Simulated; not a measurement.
# WAu (F-43m): a series of runs, part 2 of 2

The steps go on from the part before.

### 4 Single point, PBE

input.yaml

```yaml
crystal:
  lattice:
    - [0.0, 2.74797926, 2.74797926]
    - [2.74797926, 0.0, 2.74797926]
    - [2.74797926, 2.74797926, 0.0]
  atoms:
    - { symbol: W, position: [0.0, 0.0, 0.0] }
    - { symbol: Au, position: [0.75, 0.75, 0.75] }
hamiltonian:
  xc: pbe
  pseudopotentials: { kind: paw }
kpoints:
  mp_grid: { grid: [8, 8, 8] }
scf:
  occupations: { method: gaussian, width: 0.028 }
output:
  forces: true
  stress: true
  eigenvalues: true
```

Potentials or basis: built-in PAW.

On the command line:

```
dft run input.yaml --threads 2 --pin off --max-ram 5632MiB --backend cpu --events-out ev --progress --plain --runs-dir out
```

What it wrote:

```text
Warning: RAYON_NUM_THREADS=2 ignored (pool sized by the plan → 2); use --threads N
Engine: dft, x86_64-unknown-linux-gnu
Pseudopotentials: kind: paw
Pseudopotential: W, paw, valence charge 14, recommended cutoff 420 eV (normal), W.paw
Pseudopotential: Au, paw, valence charge 19, recommended cutoff 420 eV (normal), Au.paw
Functional definition: PBE
  parameter kappa = 0.804
  parameter beta = 0.06672455060314922
  exchange = pbe_x(kappa = kappa, mu = beta*pi^2/3)
  correlation = pbe_c(beta = beta)
Crystal: 2 atoms, lattice volume = 41.502 Å³
Basis set: ecut = 420 eV, 869 PW (Γ), exchange–correlation on 54×54×54 points (8 copies of the dense FFT grid, shifted against one another)
Bands: 21, of which v1, the nominal top of the filled ones, is band 17 counted from 1 (16 counted from 0)
Symmetry: 24 space group operations
Space group: F-43m (ITA 216), of the structure as read, at distance tolerance 3.5e-5 Å
k-points: 29 of 512 (time reversal used)
Non-local potential: W, projectors of the file, l = 0: 3, l = 1: 2, l = 2: 2, l = 3: 1
Non-local potential: Au, projectors of the file, l = 0: 3, l = 1: 2, l = 2: 2, l = 3: 1
PAW form: soft (Blöchl's): semilocal exchange-correlation on the pseudo side does not see the compensation charge
PAW one-centre angular grid: W, 590 points (default); XC on 64 Gauss nodes
PAW one-centre angular grid: Au, 590 points (default); XC on 64 Gauss nodes
Initial density: superposition of atomic densities (neutral atoms: chi_scale 0, normalization atom), corrected by the library's trained network
Initial wavefunctions: pseudopotential atomic-orbital guess
Functional: x = pbe(κ = 0.804, μ = 0.2195149727645171), c = pbe(β = 0.06672455060314922)
SCF iter   1: F=—  HF=-23529.645571 eV  |F-HF|=—  |Δ(HF+E_count)|=         —  Δρ=1.03e-2  dr2=6.51e-2  ethr=1.77e-3  ⟨swp⟩=6.1  Hψ=2727  notcnv=0
preconditioner: auto → none  [insulator: Δε(μ)=0.091 eV  Ē_g=8.031 eV  σ=0.028 eV  W_gap=0.61  n_scr=14 (ndim 8)  ℏωp=23.8 eV  f_vac=0.000  D(μ)=3.40/eV (n_scr^D=50)  ε∞_Penn≈9.8]
SCF iter   2: F=—  HF=-23529.633980 eV  |F-HF|=—  |Δ(HF+E_count)|=   1.16e-2  Δρ=3.73e-3  dr2=6.67e-3  ethr=1.97e-4  ⟨swp⟩=2.0  Hψ=959  notcnv=0  defer=12
SCF iter   3: F=—  HF=-23529.632973 eV  |F-HF|=—  |Δ(HF+E_count)|=   1.01e-3  Δρ=6.41e-4  dr2=7.05e-5  ethr=2.02e-5  ⟨swp⟩=2.1  Hψ=834  notcnv=0  defer=12
SCF iter   4: F=—  HF=-23529.632990 eV  |F-HF|=—  |Δ(HF+E_count)|=   1.68e-5  Δρ=5.32e-5  dr2=9.11e-7  ethr=2.14e-7  ⟨swp⟩=2.2  Hψ=916  notcnv=0  defer=12
iter 5 did not close the SCF: its close was put off for the readings that it lacked (scf_convergence_deferred on its scf_iter line)
SCF iter   5: F=-23529.632990 eV  HF=-23529.632990 eV  |F-HF|=3.01e-8  |Δ(HF+E_count)|=   3.12e-7  Δρ=1.77e-5  dr2=7.16e-8  ethr=2.76e-9  ⟨swp⟩=2.0  Hψ=1051  notcnv=0  defer=12
SCF iter   6: F=-23529.632990 eV  HF=-23529.632990 eV  |F-HF|=1.63e-9  |Δ(HF+E_count)|=   5.26e-9  Δρ=3.64e-6  dr2=3.92e-9  ethr=2.17e-10  ⟨swp⟩=4.0  Hψ=2304  notcnv=0
SCF 1 converged in 6 iterations: F = -23529.632990 eV  dr2 = 3.92e-9
SCF converged after 6 iterations
Free energy (F): -23529.632990 eV
Harris-Foulkes:  -23529.632990 eV  (|F-HF|=1.63e-9)
Internal energy: -23529.631883 eV  (E = F + TS)
E sigma→0 (E₀):  -23529.632437 eV
Entropy (-TS):   -0.001108 eV (-0.554 meV/atom)
Fermi energy:    16.396703 eV
--- Per-component energies (eV) ---
  E_band       = -487.018522
  E_kinetic    = 1059.510168
  E_local      = -3367.022213  (includes V_loc(G=0)·N_el)
  E_nonlocal   = 71.449935
  E_hartree    = 1374.378529
  E_xc         = -496.277849
  E_vxc        = -515.898258  (∫ρ·V_xc dr)
  E_paw        = -18267.286731  (= ΣΔE_a)
  E_vpaw       = -483.814910  (= ΣTr[D̂ρ^β])
  E_aug_tail   = 0.001294  (compensation charges beyond the density's cutoff)
  E_ewald      = -3904.385016
  E_smearing   = -0.001108  (= −TS)
  E_closure    = 0.000000  (closes the sum)
  Σ components = -23529.632990   (vs F -23529.632990, Δ=0.00e0)
--- Forces (eV/Å), atoms counted from 1 ---
  atom   1  W     -0.00000000     0.00000000     0.00000000
  atom   2  Au     0.00000000    -0.00000000    -0.00000000
  max |Σ_I F_I| component: 9.71e-17 eV/Å
--- Stress (GPa, compression-positive) ---
       32.694166      -0.000000      -0.000000
       -0.000000      32.694166       0.000000
       -0.000000       0.000000      32.694166
  P = ⅓ Tr σ = 32.6942 GPa (326.942 kbar)
--- Band table (eV; the first three rows and the last of 29) ---
  k-point 0: bands = ["-91.1674", "-57.5194", "-42.5805", "-42.5805", "-42.5805", "-21.8667", "-21.8667", "-21.8667", "7.9376", "9.7502", "9.7502", "10.0958", "10.0958", "10.0958", "15.5765", "15.5765", "15.5765", "18.5625", "18.5625", "25.6486", "28.1833"]
  k-point 1: bands = ["-91.1674", "-57.5198", "-42.5808", "-42.5808", "-42.5796", "-21.8706", "-21.8657", "-21.8657", "8.2178", "9.6589", "9.6589", "10.0559", "10.2177", "10.2177", "15.2530", "15.6421", "15.6421", "18.4958", "18.4958", "25.8486", "26.3782"]
  k-point 2: bands = ["-91.1674", "-57.5208", "-42.5815", "-42.5815", "-42.5774", "-21.8799", "-21.8634", "-21.8634", "8.9100", "9.6145", "9.6145", "10.0388", "10.3116", "10.3116", "14.6194", "15.8383", "15.8383", "18.3639", "18.3639", "23.1473", "25.7601"]
  k-point 28: bands = ["-91.1674", "-57.5231", "-42.5863", "-42.5851", "-42.5675", "-21.8971", "-21.8660", "-21.8537", "9.1938", "9.2387", "9.8238", "10.4378", "10.5523", "12.1021", "14.6453", "15.1709", "17.6311", "18.5659", "18.9577", "19.1840", "19.5364"]
```

It took 0.53 s on 2 threads of AMD EPYC 9R45 (Zen 5), shared host; peak memory 0.39 GiB.

What came out:

| Property | Result |
| --- | --- |
| Free energy | -23529.6330 eV |
| Pressure | 32.7 GPa |
| Band gap on the k mesh | none (metal or under the smearing width) |

Caveat: the pressure on the cell as given is tens of GPa.

### 5 Summary

| task | level | cell | smearing | gap on the mesh (eV) | pressure (GPa) |
| --- | --- | --- | --- | --- | --- |
| relaxation of cell and atoms | BLYP+D4 | relaxed | fermi-dirac 0.05 eV | none | 0.0 |
| single point | PBE | as given | gaussian 0.027 eV | none | 32.7 |
| single point | PBE | as given | gaussian 0.028 eV | none | 32.7 |

Alike in all rows: potentials or basis built-in PAW; no spin polarisation; k mesh 8 × 8 × 8; cutoff (eV) 420.

Caveats: the pressure on the cell as given is tens of GPa (some runs); the volume moved by over 15 % (some runs); the plane-wave basis is chosen anew once the cell has moved, so the energies of steps on either side of that aren't comparable (some runs); pairwise dispersion overbinds metals, which lowers pressure and volume (some runs); the PAW data sets come from PBE, with cores solved anew for the run's functional, which leaves a small shift of forces and pressure (some runs).

Absolute energies hang on the potentials; compare differences alone.
